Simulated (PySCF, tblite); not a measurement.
# C₆H₁₁GeNSi: geometry, infrared bands and NMR shifts

What infrared bands and NMR shifts should C₆H₁₁GeNSi (`C#C[SiH2][Ge@@]([CH3])([C]#C)[NH]C`) show?

Programs: tblite 0.8.0 and PySCF 2.14.0, with density-fitted response routines of our own. Each step states its level of theory. These are calculated values for one molecule in the gas phase, unless marked as measured. Atoms count from 0, in the outputs and in this text.

## (1) Starting geometry

20 atoms, charge 0, multiplicity 1; geometry from: force field or distance geometry start.

Bonds of the start (Å): C0–C1 1.21, C1–Si2 1.81, Si2–Ge3 2.32, Ge3–C4 1.94, Ge3–C5 1.90, C5–C6 1.20, Ge3–N7 1.86, N7–C8 1.45, C0–H9 1.05, Si2–H10 1.46, Si2–H11 1.47, C4–H12 1.11, C4–H13 1.11, C4–H14 1.10, C6–H15 1.07, N7–H16 1.04, C8–H17 1.11, C8–H18 1.11, C8–H19 1.11.

## (2) Optimising the geometry with GFN2-xTB

The job: settings as JSON, then the geometry in Å.

```
{"job": {"kind": "relax", "xc": "GFN2-xTB", "basis": "xTB"}, "charge": 0, "multiplicity": 1}
C      3.656500     0.978100     0.176000
C      2.624400     0.620600     0.697400
Si     1.101900     0.062500     1.503800
Ge    -0.414300    -0.555800    -0.146700
C      0.303900    -2.108300    -1.068100
C     -2.066800    -1.039500     0.662000
C     -3.109700    -1.337200     1.172100
N     -0.661100     0.835400    -1.359400
C     -1.240100     1.980300    -0.678500
H      4.538100     1.300300    -0.284700
H      1.368200    -1.083400     2.374200
H      0.521900     1.164900     2.293100
H      1.270000    -1.834300    -1.530300
H     -0.403600    -2.425800    -1.866100
H      0.455100    -2.928100    -0.353900
H     -4.034100    -1.603700     1.637100
H      0.281700     1.109400    -1.705300
H     -1.392000     2.801300    -1.410100
H     -0.572700     2.349600     0.133200
H     -2.232500     1.724500    -0.248700
```

Started as:

```bash
$ OMP_NUM_THREADS=1 python probes_run.py task.json out
```

This one command runs all jobs of the session in turn.

What it wrote:

```text
step      E/eV     max force
  0    -676.45000    1.655
  1    -676.47023    3.812
  2    -676.54573    0.822
  3    -676.56472    1.017
  4    -676.57805    0.956
  5    -676.60449    0.357
  6    -676.63478    0.329
  7    -676.65115    0.356
  8    -676.66718    0.291
  9    -676.67784    0.215
 10    -676.68622    0.183
 11    -676.69202    0.168
 12    -676.69749    0.193
 13    -676.70273    0.179
 14    -676.70729    0.171
 15    -676.71079    0.164
 16    -676.71393    0.175
 17    -676.71725    0.180
 18    -676.72091    0.177
 19    -676.72474    0.192
 20    -676.72837    0.133
 21    -676.73166    0.163
 22    -676.73456    0.137
 23    -676.73696    0.176
 24    -676.73898    0.154
 25    -676.74074    0.112
 26    -676.74235    0.106
 27    -676.74391    0.121
 28    -676.74540    0.126
 29    -676.74681    0.091
 30    -676.74817    0.081
 31    -676.74943    0.121
 32    -676.75052    0.134
 33    -676.75153    0.106
 34    -676.75242    0.066
 35    -676.75318    0.076
 36    -676.75394    0.096
 37    -676.75477    0.087
 38    -676.75565    0.078
 39    -676.75648    0.067
 40    -676.75717    0.094
 41    -676.75780    0.094
 42    -676.75845    0.066
 43    -676.75912    0.060
 44    -676.75977    0.076
 45    -676.76043    0.083
 46    -676.76118    0.075
 47    -676.76199    0.073
 48    -676.76268    0.052
 49    -676.76311    0.050
 50    -676.76337    0.054
 51    -676.76366    0.050
 52    -676.76409    0.053
 53    -676.76450    0.043
 54    -676.76474    0.032
 55    -676.76489    0.029
 56    -676.76504    0.032
 57    -676.76525    0.041
 58    -676.76549    0.042
 59    -676.76574    0.038
 60    -676.76598    0.036
 61    -676.76628    0.048
 62    -676.76665    0.062
 63    -676.76702    0.052
 64    -676.76725    0.029
 65    -676.76736    0.028
 66    -676.76747    0.037
 67    -676.76765    0.041
 68    -676.76792    0.047
 69    -676.76815    0.039
 70    -676.76834    0.031
 71    -676.76849    0.031
 72    -676.76865    0.035
 73    -676.76881    0.029
 74    -676.76893    0.022
 75    -676.76902    0.022
 76    -676.76915    0.030
 77    -676.76934    0.039
 78    -676.76957    0.042
 79    -676.76974    0.025
 80    -676.76982    0.019
 81    -676.76987    0.015
 82    -676.76992    0.019
 83    -676.76998    0.019
 84    -676.77002    0.018
 85    -676.77006    0.016
 86    -676.77009    0.014
 87    -676.77012    0.013
 88    -676.77015    0.014
 89    -676.77017    0.011
 90    -676.77019    0.011
 91    -676.77022    0.013
 92    -676.77026    0.022
 93    -676.77031    0.026
 94    -676.77037    0.022
 95    -676.77043    0.017
 96    -676.77048    0.018
 97    -676.77053    0.021
 98    -676.77061    0.027
 99    -676.77069    0.023
100    -676.77076    0.018
101    -676.77080    0.016
102    -676.77083    0.015
103    -676.77087    0.016
104    -676.77089    0.010
105    -676.77090    0.024
106    -676.77091    0.027
107    -676.77092    0.007
```

Along the way: (not every step is listed)

| step | energy from step 0 (eV) | largest force (eV/Å) |
| --- | --- | --- |
| 0 | 0.0000 | 1.6553 |
| 1 | -0.0202 | 3.8118 |
| 2 | -0.0957 | 0.8223 |
| 3 | -0.1147 | 1.0167 |
| 4 | -0.1280 | 0.9557 |
| 5 | -0.1545 | 0.3568 |
| 6 | -0.1848 | 0.3290 |
| 7 | -0.2011 | 0.3562 |
| 8 | -0.2172 | 0.2907 |
| 17 | -0.2672 | 0.1804 |
| 26 | -0.2923 | 0.1057 |
| 35 | -0.3032 | 0.0760 |
| 44 | -0.3098 | 0.0764 |
| 53 | -0.3145 | 0.0427 |
| 62 | -0.3166 | 0.0623 |
| 71 | -0.3185 | 0.0310 |
| 80 | -0.3198 | 0.0187 |
| 89 | -0.3202 | 0.0109 |
| 98 | -0.3206 | 0.0266 |
| 102 | -0.3208 | 0.0149 |
| 103 | -0.3209 | 0.0162 |
| 104 | -0.3209 | 0.0102 |
| 105 | -0.3209 | 0.0241 |
| 106 | -0.3209 | 0.0268 |
| 107 | -0.3209 | 0.0066 |

Distances of close pairs at the start and the end, largest changes first:

| bond | before (Å) | after (Å) | change (Å) |
| --- | --- | --- | --- |
| Si2–Ge3 | 2.325 | 2.383 | +0.058 |
| Ge3–C4 | 1.943 | 1.985 | +0.042 |
| C1–Si2 | 1.811 | 1.851 | +0.040 |
| N7–H16 | 1.041 | 1.012 | -0.029 |
| C4–H13 | 1.113 | 1.086 | -0.027 |
| C8–H19 | 1.111 | 1.090 | -0.022 |
| Ge3–C5 | 1.902 | 1.923 | +0.020 |
| C4–H12 | 1.105 | 1.087 | -0.018 |

The final coordinates are the input of the step that follows.

## (3) Infrared spectrum with GFN2-xTB

The job: settings as JSON, then the geometry in Å.

```
{"job": {"kind": "ir", "xc": "GFN2-xTB", "basis": "xTB"}, "charge": 0, "multiplicity": 1}
C      3.704936     1.032983     0.352731
C      2.723280     0.646099     0.931267
Si     1.166868     0.020765     1.714152
Ge    -0.310521    -0.591445    -0.052750
C      0.271930    -2.100135    -1.202965
C     -2.024591    -1.038182     0.695002
C     -3.086461    -1.291970     1.200459
N     -0.750702     0.742128    -1.249021
C     -1.261803     2.014827    -0.778533
H      4.574263     1.375968    -0.132361
H      1.527876    -1.129978     2.547650
H      0.632867     1.101814     2.552345
H      1.256315    -1.907407    -1.621925
H     -0.428488    -2.243865    -2.020431
H      0.324659    -3.022480    -0.631196
H     -4.021963    -1.522160     1.627485
H     -0.058287     0.888311    -1.971744
H     -1.732607     2.553273    -1.603977
H     -0.492885     2.663248    -0.338650
H     -2.019836     1.818884    -0.020572
```

What it wrote:

```text
mode    cm-1     km/mol
  1      -5.4      0.13
  2      44.3      0.22
  3      51.1      1.26
  4      79.4      0.38
  5      84.4      0.12
  6     101.8      0.02
  7     112.9      1.40
  8     130.2      0.45
  9     136.7      4.33
 10     194.2      5.04
 11     204.9      2.06
 12     244.0      2.10
 13     251.8      1.54
 14     267.9     65.76
 15     305.8     20.42
 16     341.4      3.28
 17     401.8     22.45
 18     476.1     44.18
 19     491.0    179.18
 20     546.8     12.36
 21     567.4     63.51
 22     628.0    151.77
 23     630.1     20.53
 24     667.4     33.94
 25     674.0     21.95
 26     674.5     14.43
 27     685.7     39.68
 28     693.9    330.84
 29     755.7    207.45
 30     764.7     38.13
 31     774.7    129.80
 32    1049.4     20.72
 33    1096.0     38.68
 34    1118.0     21.07
 35    1318.0      2.11
 36    1333.0     15.85
 37    1421.7      3.08
 38    1464.1      1.09
 39    1469.1      0.07
 40    1493.5      3.99
 41    1504.0      1.47
 42    2179.1     11.09
 43    2195.7     32.77
 44    2204.0    333.37
 45    2225.7    291.07
 46    2872.5     79.52
 47    2963.9     71.34
 48    3000.4     24.01
 49    3012.0     33.37
 50    3021.5     24.01
 51    3024.5     23.73
 52    3332.9      3.57
 53    3347.0      0.78
 54    3394.6     11.29
```

The strongest bands and the atoms that carry them (share of the mass-weighted mode):

| cm⁻¹ | km/mol | atoms |
| --- | --- | --- |
| 491 | 179.2 | N7 50 %, H16 20 %, Ge3 13 % |
| 628 | 151.8 | H16 31 %, H11 16 %, H10 14 %, N7 13 % |
| 694 | 330.8 | Si2 30 %, H9 23 %, C0 13 %, H10 12 % |
| 756 | 207.4 | H13 30 %, H10 17 %, H11 17 %, H12 14 % |
| 775 | 129.8 | H11 30 %, H10 27 %, H12 15 %, H13 14 % |
| 2204 | 333.4 | H11 95 % |
| 2226 | 291.1 | H10 96 % |
| 2872 | 79.5 | H18 91 % |

## (4) Shielding tensors: PBE0/pcSseg-1

Same as in step 3 but for these lines:

```diff
@@ -1,2 +1,2 @@
-{"job": {"kind": "ir", "xc": "GFN2-xTB", "basis": "xTB"}, "charge": 0, "multiplicity": 1}
+{"job": {"kind": "nmr", "xc": "PBE0", "basis": "pcSseg-1"}, "charge": 0, "multiplicity": 1}
 C      3.704936     1.032983     0.352731
```

With the program's defaults for keys left out, this is: GIAO PBE0/pcSseg-1 NMR shielding, non-relativistic, gas phase.

What it wrote:

```text
coarse grid: 77224 points
cycle   1  E = -2655.2449092601  dE =  1.094e-01  |g| = 1.065e+00  |ddm| = 4.363e+00
cycle   2  E = -2655.1585928818  dE =  8.632e-02  |g| = 1.214e+00  |ddm| = 1.724e+00
cycle   3  E = -2655.3827813483  dE = -2.242e-01  |g| = 1.760e-01  |ddm| = 1.083e+00
cycle   4  E = -2655.3884394674  dE = -5.658e-03  |g| = 7.513e-02  |ddm| = 2.026e-01
cycle   5  E = -2655.3895465917  dE = -1.107e-03  |g| = 1.729e-02  |ddm| = 7.980e-02
cycle   6  E = -2655.3896020469  dE = -5.546e-05  |g| = 9.841e-03  |ddm| = 2.229e-02
cycle   7  E = -2655.3896253169  dE = -2.327e-05  |g| = 1.814e-03  |ddm| = 7.503e-03
cycle   8  E = -2655.3896261298  dE = -8.129e-07  |g| = 4.024e-04  |ddm| = 2.101e-03
final grid: 162296 points
cycle   9  E = -2655.3896530139  dE = -3.035e-08  |g| = 5.915e-04  |ddm| = 3.154e-03
cycle  10  E = -2655.3896527595  dE =  2.545e-07  |g| = 1.152e-03  |ddm| = 1.434e-03
cycle  11  E = -2655.3896531031  dE = -3.436e-07  |g| = 1.755e-04  |ddm| = 9.027e-04
cycle  12  E = -2655.3896531110  dE = -7.870e-09  |g| = 1.827e-05  |ddm| = 1.475e-04
cycle  13  E = -2655.3896531111  dE = -6.366e-11  |g| = 7.430e-06  |ddm| = 2.294e-05
converged SCF energy = -2655.3896531111

GIAO shielding tensors (ppm)
atom      isotropic    diamagn.    paramagn.     s11        s22        s33       span
  0 C       80.652     259.298    -178.646     -4.208     -3.021    249.186    253.394
  1 C      102.576     260.668    -158.091      6.802     10.552    290.375    283.573
  2 Si     450.815     879.711    -428.896    434.209    449.110    469.124     34.915
  3 Ge    1381.278    2757.623   -1376.345   1279.838   1360.804   1503.191    223.352
  4 C      184.931     250.971     -66.040    173.398    184.776    196.620     23.222
  5 C       95.329     271.164    -175.835     -5.937     -1.331    293.256    299.194
  6 C       85.164     261.100    -175.936     -2.178      6.492    251.178    253.356
  7 N      241.211     326.278     -85.067    206.263    250.756    266.616     60.353
  8 C      152.502     244.603     -92.101    127.210    143.714    186.583     59.373
  9 H       29.764      32.515      -2.751     24.370     24.737     40.184     15.814
 10 H       27.500      26.907       0.593     23.446     26.026     33.028      9.583
 11 H       27.213      27.526      -0.313     23.556     25.834     32.248      8.692
 12 H       31.105      31.288      -0.183     25.815     28.863     38.636     12.821
 13 H       30.927      29.410       1.517     25.906     28.239     38.634     12.728
 14 H       31.233      29.036       2.198     26.416     27.831     39.454     13.038
 15 H       29.894      33.957      -4.063     24.396     24.475     40.811     16.415
 16 H       31.814      36.246      -4.431     22.351     30.817     42.275     19.924
 17 H       28.752      28.159       0.593     23.362     25.998     36.895     13.533
 18 H       28.814      30.322      -1.508     22.926     27.454     36.062     13.135
 19 H       28.790      30.400      -1.611     23.981     27.976     34.412     10.431
```

It took 2.3 min on 1 thread of Arm Neoverse N1, shared host; peak memory 1.1 GiB.

Shifts follow as δ = σ(reference) − σ, with reference shieldings (ppm) from runs at the same level and on the same kind of geometry: ¹H TMS 31.72, ¹³C TMS 186.9, ²⁹Si TMS 349.2, ¹⁵N NH3 267.7, ⁷³Ge GeMe4 1331. The references are single molecules in the gas phase, so shifts against H2O, NH3, PH3, H3PO4 or CFCl3 are not on the usual liquid scales and can be off by tens of ppm. Atoms listed in one row are averaged.

| atoms | environment | σ (ppm) | δ (ppm) |
| --- | --- | --- | --- |
| C0 | terminal alkyne carbon | 80.7 | 106.3 |
| C6 | terminal alkyne carbon | 85.2 | 101.8 |
| C5 | alkyne carbon | 95.3 | 91.6 |
| C1 | alkyne carbon | 102.6 | 84.3 |
| C8 | methyl carbon bonded to N | 152.5 | 34.4 |
| C4 | methyl carbon bonded to Ge | 184.9 | 2.0 |
| H11 | hydrogen on a silicon bonded to C, Ge | 27.21 | 4.50 |
| H10 | hydrogen on a silicon bonded to C, Ge | 27.50 | 4.22 |
| H17, H18, H19 | hydrogen on a methyl carbon bonded to N | 28.79 | 2.93 |
| H9 | hydrogen on a terminal alkyne carbon | 29.76 | 1.95 |
| H15 | hydrogen on a terminal alkyne carbon | 29.89 | 1.82 |
| H12, H13, H14 | hydrogen on a methyl carbon bonded to Ge | 31.09 | 0.63 |
| H16 | hydrogen on a nitrogen bonded to C, Ge | 31.81 | -0.10 |
| Si2 | silicon bonded to C, Ge, 2 H | 450.8 | -101.7 |
| Ge3 | germanium bonded to 2 C, N, Si | 1381 | -50 |
| N7 | nitrogen bonded to C, Ge, H | 241.2 | 26.5 |

Charges from the same density, by scheme (e):

| atoms | Mulliken | IAO | Hirshfeld | ESP fit |
| --- | --- | --- | --- | --- |
| C0 | -0.20 | -0.20 | -0.09 | -0.41 |
| C1 | -0.19 | -0.32 | -0.16 | -0.04 |
| Si2 | 0.61 | 0.46 | 0.26 | 0.15 |
| Ge3 | 0.67 | 0.80 | 0.38 | 0.61 |
| C4 | -0.52 | -0.67 | -0.20 | -0.74 |
| C5 | -0.13 | -0.30 | -0.16 | -0.14 |
| C6 | -0.36 | -0.21 | -0.10 | -0.35 |
| N7 | -0.74 | -0.62 | -0.25 | -0.67 |
| C8 | -0.10 | -0.30 | -0.08 | -0.10 |

Mayer bond orders: C0–C1 2.55, C1–Si2 0.92, Si2–Ge3 0.85, Ge3–C4 1.05, Ge3–C5 0.70, C5–C6 2.71, Ge3–N7 0.88, N7–C8 0.98.

Orbitals, density, ELF and potential are computed afterwards from the orbital file.

Frontier orbitals at PBE0/pcSseg-1, with the share of their density that lies nearest to each atom:

| orbital | energy (eV) | lies on |
| --- | --- | --- |
| HOMO | -6.41 | N7 58 %; H16, H18 about 7 % each; Si2 7 % |
| LUMO | -0.35 | C0, C1 about 14 % each; Ge3 13 %; Si2 13 % |

ELF in a plane through or near 4 of the atoms.

Ten even steps from '0' (0.00) to '9' (1.00):
```
0000000000000000000000000000
0000000000000000000000000000
0000000000000000200000000000
0000000000000018971000000000
0000000000001139993000000000
0000000000001349971000000000
0000000000000145410000000000
0000000000001567510000000000
0001762231003744850000000000
0003985341001468720000000000
0000442341000222100000000000
0000001220001575100000000000
0000000000026767200000000000
0000000000057525200000000000
0000000000012799300000000000
0000000000001999500000000000
0000000000000698100000000000
0000000000000000000000000000
0000000000000000000000000000
0000000000000000000000000000
```
The map spans 14.7 Å across and 11.3 Å up, centred on the molecule. Atoms in the plane (x, y in Å): C4 (0.3, -2.0), N7 (0.6, 1.0), H14 (0.4, -2.9), H17 (1.2, 3.0).

On the surface of density 0.002 e/bohr³ the electrostatic potential runs from -1.47 V near N7 to 1.46 V near H9.

## (5) Outcome

```
                                                              quantity                                          value
                             strongest single infrared mode (GFN2-xTB)                          2204 cm⁻¹, 333 km/mol
                                          zero-point energy (GFN2-xTB)                                  88.7 kcal/mol
                                ¹³C shifts against TMS (PBE0/pcSseg-1)        106.3, 101.8, 91.6, 84.3, 34.4, 2.0 ppm
¹H shifts against TMS (PBE0/pcSseg-1, means over atoms taken as alike)  4.50, 4.22, 2.93, 1.95, 1.82, 0.63, -0.10 ppm
                               ²⁹Si shifts against TMS (PBE0/pcSseg-1)                                     -101.7 ppm
                             ⁷³Ge shifts against GeMe4 (PBE0/pcSseg-1)                                        -50 ppm
                                ¹⁵N shifts against NH3 (PBE0/pcSseg-1)                                       26.5 ppm
                                 surface potential, least and greatest                             -1.47 V and 1.46 V
```

What this shows: The optimisation took 107 steps and gained 0.321 eV; among the close pairs (by a distance rule), Si2–Ge3 changed most, from 2.325 to 2.383 Å. The lowest mode is slightly imaginary (5i cm⁻¹), a soft motion within the noise of the Hessian, so the minimum is not strictly shown. The strongest single mode, at 2204 cm⁻¹, moves mainly H11. GFN2-xTB is a fitted tight-binding method: band positions and strengths are rough. Its intensities can rank the bands wrongly. At PBE0/pcSseg-1: The widest tensor belongs to C5: span 299 ppm, with a paramagnetic part of -176 ppm. At PBE0/pcSseg-1, counted by nearest atom on the grid, the HOMO lies on N7 58 %; H16, H18 about 7 % each, the LUMO on C0, C1 about 14 % each; Ge3 13 %. Spin-orbit coupling is left out, which matters for shieldings and couplings at and beside the heavy atoms.
